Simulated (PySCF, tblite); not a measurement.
**C₅H₁₂BNSi: geometry, infrared bands and NMR shifts**

What infrared bands and NMR shifts should C₅H₁₂BNSi (`C=C([SiH3])C=NB(C)C`) show?

Programs: tblite 0.8.0 and PySCF 2.14.0, with density-fitted response routines of our own. Each step states its level of theory. These are calculated values for one molecule in the gas phase, unless marked as measured. Atoms are numbered from 0 throughout.

### Step 1. Starting geometry

20 atoms, charge 0, multiplicity 1; geometry from: force field or distance geometry start.

Bonds of the start (Å): C0–C1 1.33, C1–Si2 1.88, C1–C3 1.47, C3–N4 1.31, N4–B5 1.53, B5–C6 1.60, B5–C7 1.59, C0–H8 1.08, C0–H9 1.07, Si2–H10 1.47, Si2–H11 1.48, Si2–H12 1.45, C3–H13 1.07, C6–H14 1.11, C6–H15 1.09, C6–H16 1.11, C7–H17 1.10, C7–H18 1.12, C7–H19 1.11.

### Step 2. Geometry optimisation with GFN2-xTB

Job settings and geometry (Å):

```
{"job": {"kind": "relax", "xc": "GFN2-xTB", "basis": "xTB"}, "charge": 0, "multiplicity": 1}
C      2.795800     0.894800    -1.376500
C      2.001400     0.241400    -0.530300
Si     2.801500    -0.834700     0.782400
C      0.540400     0.410900    -0.587700
N     -0.230300    -0.213800     0.271900
B     -1.760300    -0.107500     0.284900
C     -2.540900     0.805500    -0.767800
C     -2.550500    -0.923100     1.393800
H      2.368200     1.541400    -2.132700
H      3.861200     0.802700    -1.330300
H      2.882400    -0.077200     2.035000
H      1.970000    -2.037400     0.993000
H      4.134200    -1.234500     0.359000
H      0.121500     1.048400    -1.343100
H     -2.216000     1.865600    -0.658500
H     -2.329800     0.448900    -1.781000
H     -3.634500     0.752300    -0.584000
H     -2.231300    -0.608200     2.398700
H     -3.649500    -0.756600     1.296400
H     -2.338700    -2.008100     1.273800
```

Command:

```
OMP_NUM_THREADS=1 python probes_run.py task.json out
```

This one command runs all jobs of the session in turn.

What it wrote:

```text
step      E/eV     max force
  0    -615.96002    3.082
  1    -616.11180    1.925
  2    -616.17521    0.565
  3    -616.20313    0.386
  4    -616.21915    0.326
  5    -616.22702    0.176
  6    -616.23545    0.201
  7    -616.24348    0.243
  8    -616.24957    0.231
  9    -616.25376    0.196
 10    -616.25749    0.148
 11    -616.26174    0.178
 12    -616.26597    0.179
 13    -616.26949    0.159
 14    -616.27249    0.126
 15    -616.27530    0.124
 16    -616.27777    0.161
 17    -616.27983    0.156
 18    -616.28179    0.146
 19    -616.28410    0.170
 20    -616.28667    0.149
 21    -616.28873    0.139
 22    -616.29007    0.099
 23    -616.29124    0.106
 24    -616.29265    0.117
 25    -616.29428    0.132
 26    -616.29583    0.124
 27    -616.29728    0.108
 28    -616.29900    0.138
 29    -616.30138    0.147
 30    -616.30407    0.139
 31    -616.30622    0.130
 32    -616.30782    0.114
 33    -616.30936    0.109
 34    -616.31142    0.127
 35    -616.31462    0.162
 36    -616.31910    0.174
 37    -616.32470    0.179
 38    -616.33116    0.205
 39    -616.33823    0.195
 40    -616.34565    0.221
 41    -616.35341    0.216
 42    -616.36172    0.195
 43    -616.36914    0.306
 44    -616.37148    0.414
 45    -616.38490    0.284
 46    -616.39237    0.221
 47    -616.40290    0.135
 48    -616.40630    0.134
 49    -616.41119    0.201
 50    -616.41660    0.220
 51    -616.42714    0.249
 52    -616.44108    0.272
 53    -616.46308    0.369
 54    -616.49681    0.491
 55    -616.54494    0.705
 56    -616.59652    0.699
 57    -616.62013    0.830
 58    -616.64433    1.245
 59    -616.70192    0.339
 60    -616.71839    0.331
 61    -616.74551    0.519
 62    -616.77341    0.497
 63    -616.80679    0.557
 64    -616.83835    0.469
 65    -616.86578    0.430
 66    -616.88371    0.389
 67    -616.88979    0.272
 68    -616.89749    0.182
 69    -616.90200    0.179
 70    -616.90917    0.166
 71    -616.91509    0.170
 72    -616.92054    0.158
 73    -616.92467    0.156
 74    -616.92817    0.119
 75    -616.93090    0.109
 76    -616.93335    0.098
 77    -616.93522    0.085
 78    -616.93699    0.122
 79    -616.93875    0.113
 80    -616.94056    0.136
 81    -616.94248    0.098
 82    -616.94465    0.107
 83    -616.94727    0.139
 84    -616.95052    0.136
 85    -616.95462    0.163
 86    -616.95947    0.181
 87    -616.96497    0.166
 88    -616.97000    0.161
 89    -616.97404    0.120
 90    -616.97696    0.134
 91    -616.97984    0.127
 92    -616.98301    0.123
 93    -616.98720    0.155
 94    -616.99176    0.170
 95    -616.99632    0.158
 96    -617.00047    0.154
 97    -617.00522    0.146
 98    -617.00938    0.146
 99    -617.01422    0.146
100    -617.01832    0.122
101    -617.02207    0.107
102    -617.02528    0.126
103    -617.02823    0.111
104    -617.03017    0.110
105    -617.03168    0.091
106    -617.03273    0.099
107    -617.03423    0.087
108    -617.03593    0.079
109    -617.03752    0.059
110    -617.03838    0.054
111    -617.03922    0.051
112    -617.03988    0.058
113    -617.04074    0.051
114    -617.04161    0.054
115    -617.04254    0.056
116    -617.04356    0.075
117    -617.04477    0.079
118    -617.04602    0.066
119    -617.04714    0.065
120    -617.04810    0.080
121    -617.04917    0.087
122    -617.05049    0.089
123    -617.05212    0.089
124    -617.05388    0.121
125    -617.05569    0.135
126    -617.05757    0.114
127    -617.05961    0.094
128    -617.06159    0.116
129    -617.06370    0.120
130    -617.06619    0.143
131    -617.07027    0.142
132    -617.07612    0.159
133    -617.08281    0.199
134    -617.08671    0.221
135    -617.09345    0.220
136    -617.09641    0.205
137    -617.10048    0.127
138    -617.10293    0.118
139    -617.10510    0.171
140    -617.10651    0.080
141    -617.10755    0.070
142    -617.10840    0.052
143    -617.10881    0.044
144    -617.10908    0.046
145    -617.10932    0.041
146    -617.10964    0.054
147    -617.11006    0.055
148    -617.11068    0.067
149    -617.11131    0.073
150    -617.11212    0.066
151    -617.11295    0.063
152    -617.11377    0.056
153    -617.11459    0.058
154    -617.11541    0.065
155    -617.11631    0.081
156    -617.11721    0.091
157    -617.11844    0.097
158    -617.11994    0.069
159    -617.12205    0.078
160    -617.12322    0.087
161    -617.12412    0.082
162    -617.12469    0.062
163    -617.12511    0.050
164    -617.12556    0.040
165    -617.12600    0.044
166    -617.12635    0.030
167    -617.12658    0.030
168    -617.12683    0.030
169    -617.12718    0.055
170    -617.12771    0.079
171    -617.12838    0.101
172    -617.12904    0.067
173    -617.12944    0.037
174    -617.12960    0.019
175    -617.12968    0.020
176    -617.12976    0.020
177    -617.12988    0.022
178    -617.13005    0.028
179    -617.13028    0.036
180    -617.13053    0.033
181    -617.13078    0.038
182    -617.13102    0.036
183    -617.13128    0.042
184    -617.13156    0.056
185    -617.13190    0.052
186    -617.13227    0.036
187    -617.13262    0.035
188    -617.13286    0.042
189    -617.13300    0.034
190    -617.13313    0.033
191    -617.13329    0.027
192    -617.13353    0.029
193    -617.13376    0.032
194    -617.13401    0.043
195    -617.13430    0.044
196    -617.13457    0.033
197    -617.13478    0.045
198    -617.13499    0.038
199    -617.13521    0.032
200    -617.13549    0.032
201    -617.13568    0.030
202    -617.13590    0.036
203    -617.13607    0.025
204    -617.13621    0.022
205    -617.13630    0.025
206    -617.13639    0.024
207    -617.13649    0.029
208    -617.13659    0.032
209    -617.13670    0.032
210    -617.13680    0.025
211    -617.13689    0.027
212    -617.13698    0.025
213    -617.13708    0.017
214    -617.13715    0.017
215    -617.13720    0.017
216    -617.13725    0.016
217    -617.13731    0.017
218    -617.13736    0.018
219    -617.13740    0.015
220    -617.13743    0.012
221    -617.13745    0.011
222    -617.13746    0.007
```

Step by step: (not every step is listed)

```tsv
step	energy from step 0 (eV)	largest force (eV/Å)
0	0.0000	3.0825
1	-0.1518	1.9245
2	-0.2152	0.5651
3	-0.2431	0.3859
4	-0.2591	0.3256
5	-0.2670	0.1760
6	-0.2754	0.2013
7	-0.2835	0.2430
8	-0.2895	0.2308
28	-0.3390	0.1383
48	-0.4463	0.1345
68	-0.9375	0.1822
88	-1.0100	0.1610
108	-1.0759	0.0790
128	-1.1016	0.1158
148	-1.1507	0.0673
168	-1.1668	0.0303
188	-1.1728	0.0416
208	-1.1766	0.0317
217	-1.1773	0.0173
218	-1.1773	0.0179
219	-1.1774	0.0150
220	-1.1774	0.0121
221	-1.1774	0.0112
222	-1.1774	0.0066
```

Close pairs (by a distance rule), those that changed most:

```tsv
bond	before (Å)	after (Å)	change (Å)
N4–B5	1.534	1.340	-0.193
C3–N4	1.313	1.249	-0.064
C7–H18	1.116	1.088	-0.028
C6–H14	1.114	1.087	-0.027
C7–H19	1.112	1.087	-0.025
C6–H16	1.110	1.088	-0.023
C3–H13	1.074	1.095	+0.022
C1–Si2	1.877	1.894	+0.018
```

The final coordinates are the input of the step that follows.

### Step 3. Vibrational analysis with GFN2-xTB

Job settings and geometry (Å):

```
{"job": {"kind": "ir", "xc": "GFN2-xTB", "basis": "xTB"}, "charge": 0, "multiplicity": 1}
C      2.998211     0.191497    -1.532789
C      1.918653     0.122981    -0.752078
Si     1.979716     0.106411     1.141256
C      0.597221     0.055339    -1.360256
N     -0.459273    -0.014185    -0.697496
B     -1.575056    -0.091548     0.041183
C     -2.327128     1.242728     0.495611
C     -2.155694    -1.519732     0.461398
H      2.927869     0.200338    -2.611830
H      3.993118     0.241795    -1.123843
H      1.266309     1.273476     1.660044
H      1.384711    -1.133205     1.639631
H      3.392609     0.171151     1.530582
H      0.553888     0.068721    -2.454670
H     -1.792850     2.145673     0.211721
H     -3.319058     1.291332     0.051654
H     -2.461617     1.258976     1.574743
H     -2.200467    -1.605935     1.544926
H     -3.169816    -1.649330     0.090065
H     -1.556494    -2.345805     0.087112
```

What it wrote:

```text
mode    cm-1     km/mol
  1      31.1      0.03
  2      41.3      0.13
  3      53.3      0.44
  4      73.5      0.52
  5      79.3      0.71
  6     106.7      0.17
  7     168.6      7.90
  8     172.7      0.47
  9     240.2      0.03
 10     327.6      3.10
 11     332.7      6.39
 12     358.2      0.67
 13     446.6      5.47
 14     472.0     26.13
 15     571.4     82.04
 16     575.7     20.95
 17     615.9      1.60
 18     651.1      8.74
 19     713.9      9.17
 20     771.2    156.16
 21     780.4    166.34
 22     787.6    351.37
 23     798.6      0.34
 24     837.1      0.19
 25     881.3      0.54
 26     895.6     43.88
 27     905.7     95.76
 28     909.0     25.93
 29     957.3     20.25
 30    1090.9     84.26
 31    1209.9     39.81
 32    1261.0     27.45
 33    1369.5     17.69
 34    1372.3      6.23
 35    1383.7      7.01
 36    1423.7      2.74
 37    1496.9      0.32
 38    1500.6      0.26
 39    1505.6      2.07
 40    1506.4      2.39
 41    1636.0      8.02
 42    1893.8     19.65
 43    2233.7    322.05
 44    2268.0    234.79
 45    2271.3    257.67
 46    2871.7    105.23
 47    3019.8      1.04
 48    3023.5     82.99
 49    3027.2     12.23
 50    3032.9     93.30
 51    3038.2     29.95
 52    3038.9     33.74
 53    3055.5     45.45
 54    3114.6     27.94
```

The strongest bands and the atoms that carry them (share of the mass-weighted mode):

```tsv
cm⁻¹	km/mol	atoms
771	156.2	H10 49 %, H11 45 %
780	166.3	H12 57 %, H10 20 %, H11 18 %
788	351.4	H12 39 %, H11 27 %, H10 22 %
906	95.8	B5 19 %, H18 18 %, H15 17 %
2234	322.1	H12 97 %
2268	234.8	H10 97 %
2271	257.7	H11 96 %
2872	105.2	H13 93 %
```

### Step 4. NMR shieldings: PBE0/pcSseg-1

Settings changed since step 3:

```diff
@@ -1,2 +1,2 @@
-{"job": {"kind": "ir", "xc": "GFN2-xTB", "basis": "xTB"}, "charge": 0, "multiplicity": 1}
+{"job": {"kind": "nmr", "xc": "PBE0", "basis": "pcSseg-1"}, "charge": 0, "multiplicity": 1}
 C      2.998211     0.191497    -1.532789
```

Level: GIAO PBE0/pcSseg-1 NMR shielding, non-relativistic, gas phase.

What it wrote:

```text
coarse grid: 16648 points
cycle   1  E = -566.2162667398  dE =  7.612e-01  |g| = 5.583e-01  |ddm| = 3.911e+00
cycle   2  E = -566.1347437826  dE =  8.152e-02  |g| = 8.074e-01  |ddm| = 1.252e+00
cycle   3  E = -566.2949732576  dE = -1.602e-01  |g| = 1.666e-01  |ddm| = 8.728e-01
cycle   4  E = -566.3012545761  dE = -6.281e-03  |g| = 4.219e-02  |ddm| = 1.624e-01
cycle   5  E = -566.3015929250  dE = -3.383e-04  |g| = 1.795e-02  |ddm| = 4.866e-02
cycle   6  E = -566.3016747719  dE = -8.185e-05  |g| = 3.309e-03  |ddm| = 1.799e-02
cycle   7  E = -566.3016769693  dE = -2.197e-06  |g| = 1.528e-03  |ddm| = 3.952e-03
final grid: 154632 points
cycle   8  E = -566.3449557632  dE = -4.018e-05  |g| = 8.622e-03  |ddm| = 3.158e-02
cycle   9  E = -566.3449467287  dE =  9.035e-06  |g| = 1.045e-02  |ddm| = 1.714e-02
cycle  10  E = -566.3449744668  dE = -2.774e-05  |g| = 2.087e-03  |ddm| = 1.025e-02
cycle  11  E = -566.3449755647  dE = -1.098e-06  |g| = 2.817e-04  |ddm| = 1.868e-03
cycle  12  E = -566.3449755782  dE = -1.356e-08  |g| = 1.576e-04  |ddm| = 3.657e-04
cycle  13  E = -566.3449755834  dE = -5.230e-09  |g| = 4.221e-05  |ddm| = 1.380e-04
cycle  14  E = -566.3449755838  dE = -3.607e-10  |g| = 1.111e-05  |ddm| = 3.635e-05
converged SCF energy = -566.3449755838

GIAO shielding tensors (ppm)
atom      isotropic    diamagn.    paramagn.     s11        s22        s33       span
  0 C       40.333     250.802    -210.469    -80.779     43.548    158.230    239.009
  1 C       34.353     264.036    -229.683    -69.392     17.065    155.388    224.781
  2 Si     423.538     881.915    -458.377    384.287    427.557    458.769     74.482
  3 C       36.743     254.190    -217.447    -31.980     28.011    114.198    146.178
  4 N     -128.167     324.861    -453.028   -295.217   -159.923     70.640    365.857
  5 B       73.428     197.623    -124.195     42.579     56.274    121.432     78.853
  6 C      181.431     252.500     -71.069    174.588    179.089    190.615     16.027
  7 C      181.256     252.513     -71.258    174.372    178.868    190.527     16.156
  8 H       25.160      30.288      -5.127     21.373     25.188     28.920      7.547
  9 H       25.136      29.162      -4.026     21.721     24.243     29.444      7.723
 10 H       27.502      31.078      -3.576     23.899     27.173     31.435      7.536
 11 H       27.503      31.133      -3.630     23.845     27.239     31.426      7.580
 12 H       27.789      30.218      -2.429     24.459     26.320     32.589      8.130
 13 H       23.805      32.333      -8.528     21.195     24.587     25.634      4.440
 14 H       31.355      32.858      -1.504     27.255     29.759     37.050      9.795
 15 H       31.174      29.625       1.550     27.288     28.766     37.470     10.182
 16 H       31.187      31.394      -0.207     27.946     28.982     36.634      8.688
 17 H       31.170      31.514      -0.345     28.065     28.814     36.631      8.566
 18 H       31.178      29.634       1.543     27.200     28.926     37.408     10.208
 19 H       31.360      32.791      -1.431     27.270     29.743     37.067      9.798
```

Run time: 85 s. Hardware: 1 thread of Intel Xeon at 2.50GHz, shared host; peak memory 0.93 GiB.

The references, computed at this level on geometries of the same kind, shield at (ppm): 1H TMS 31.72, 13C TMS 186.9, 29Si TMS 349.2, 15N NH3 267.7, 11B BF3·OEt2 100.1. Their shielding less the atom's gives the shift. The references are single molecules in the gas phase, so shifts against H2O, NH3, PH3, H3PO4 or CFCl3 are not on the usual liquid scales and can be off by tens of ppm. Atoms listed in one row are averaged.

```tsv
atoms	environment	σ (ppm)	δ (ppm)	δ scaled to CDCl3
C1	fully substituted alkene carbon	34.4	152.6	147.0
C3	C=N carbon	36.7	150.2	144.7
C0	terminal =CH2 carbon	40.3	146.6	141.2
C6, C7	methyl carbon bonded to B	181.3	5.6	3.5
H13	hydrogen on a C=N carbon	23.81	7.91	7.56
H9	hydrogen on a terminal =CH2 carbon	25.14	6.58	6.31
H8	hydrogen on a terminal =CH2 carbon	25.16	6.56	6.29
H10, H11, H12	hydrogen on a silicon bonded to C	27.60	4.12	–
H14, H15, H16, H17, H18, H19	hydrogen on a methyl carbon bonded to B	31.24	0.48	0.56
Si2	silicon bonded to C, 3 H	423.5	-74.4	–
N4	imine nitrogen	-128.2	395.9	–
B5	boron bonded to 2 C, N	73.4	26.6	–
```

The scaled column applies a straight-line fit of computed shieldings to shifts measured in CDCl3 (root-mean-square error 0.16 ppm for H, 1.9 ppm for C).

Charges from the same density, by scheme (e):

```tsv
atoms	Mulliken	IAO	Hirshfeld	ESP fit
C0	-0.06	-0.27	-0.07	-0.44
C1	-0.55	-0.27	-0.09	-0.03
Si2	0.57	0.60	0.31	0.32
C3	0.28	0.04	0.06	0.22
N4	-0.42	-0.20	-0.13	-0.50
B5	0.37	0.24	0.16	0.72
C6, C7	-0.49	-0.57	-0.20	-0.72
```

Mayer bond orders: C0–C1 1.89, C1–Si2 0.84, C1–C3 1.03, C3–N4 1.72, N4–B5 1.37, B5–C6 0.99, B5–C7 0.99.

### Step 5. What came out

| quantity | value |
| --- | --- |
| strongest single infrared mode (GFN2-xTB) | 788 cm⁻¹, 351 km/mol |
| zero-point energy (GFN2-xTB) | 96.1 kcal/mol |
| 13C shifts against TMS (PBE0/pcSseg-1, means over atoms taken as alike) | 152.6, 150.2, 146.6, 5.6 ppm |
| 1H shifts against TMS (PBE0/pcSseg-1, means over atoms taken as alike) | 7.91, 6.58, 6.56, 4.12, 0.48 ppm |
| 29Si shifts against TMS (PBE0/pcSseg-1) | -74.4 ppm |
| 15N shifts against NH3 (PBE0/pcSseg-1) | 395.9 ppm |
| 11B shifts against BF3·OEt2 (PBE0/pcSseg-1) | 26.6 ppm |

In words: Over 222 steps the energy fell by 1.177 eV; of the close pairs, N4–B5 changed most, 1.534 to 1.340 Å. No mode is imaginary among the 54: a minimum at this level. The strongest single mode, at 788 cm⁻¹, is spread over several atoms, H12, H11, H10 among them. GFN2-xTB is a fitted tight-binding method: band positions and strengths are rough. Its intensities can rank the bands wrongly. C1 (fully substituted alkene carbon) lies farthest downfield among carbon, at 152.6 ppm; as expected for a trigonal carbon in a double bond. At PBE0/pcSseg-1: The widest tensor belongs to N4: span 366 ppm, with a paramagnetic part of -453 ppm.
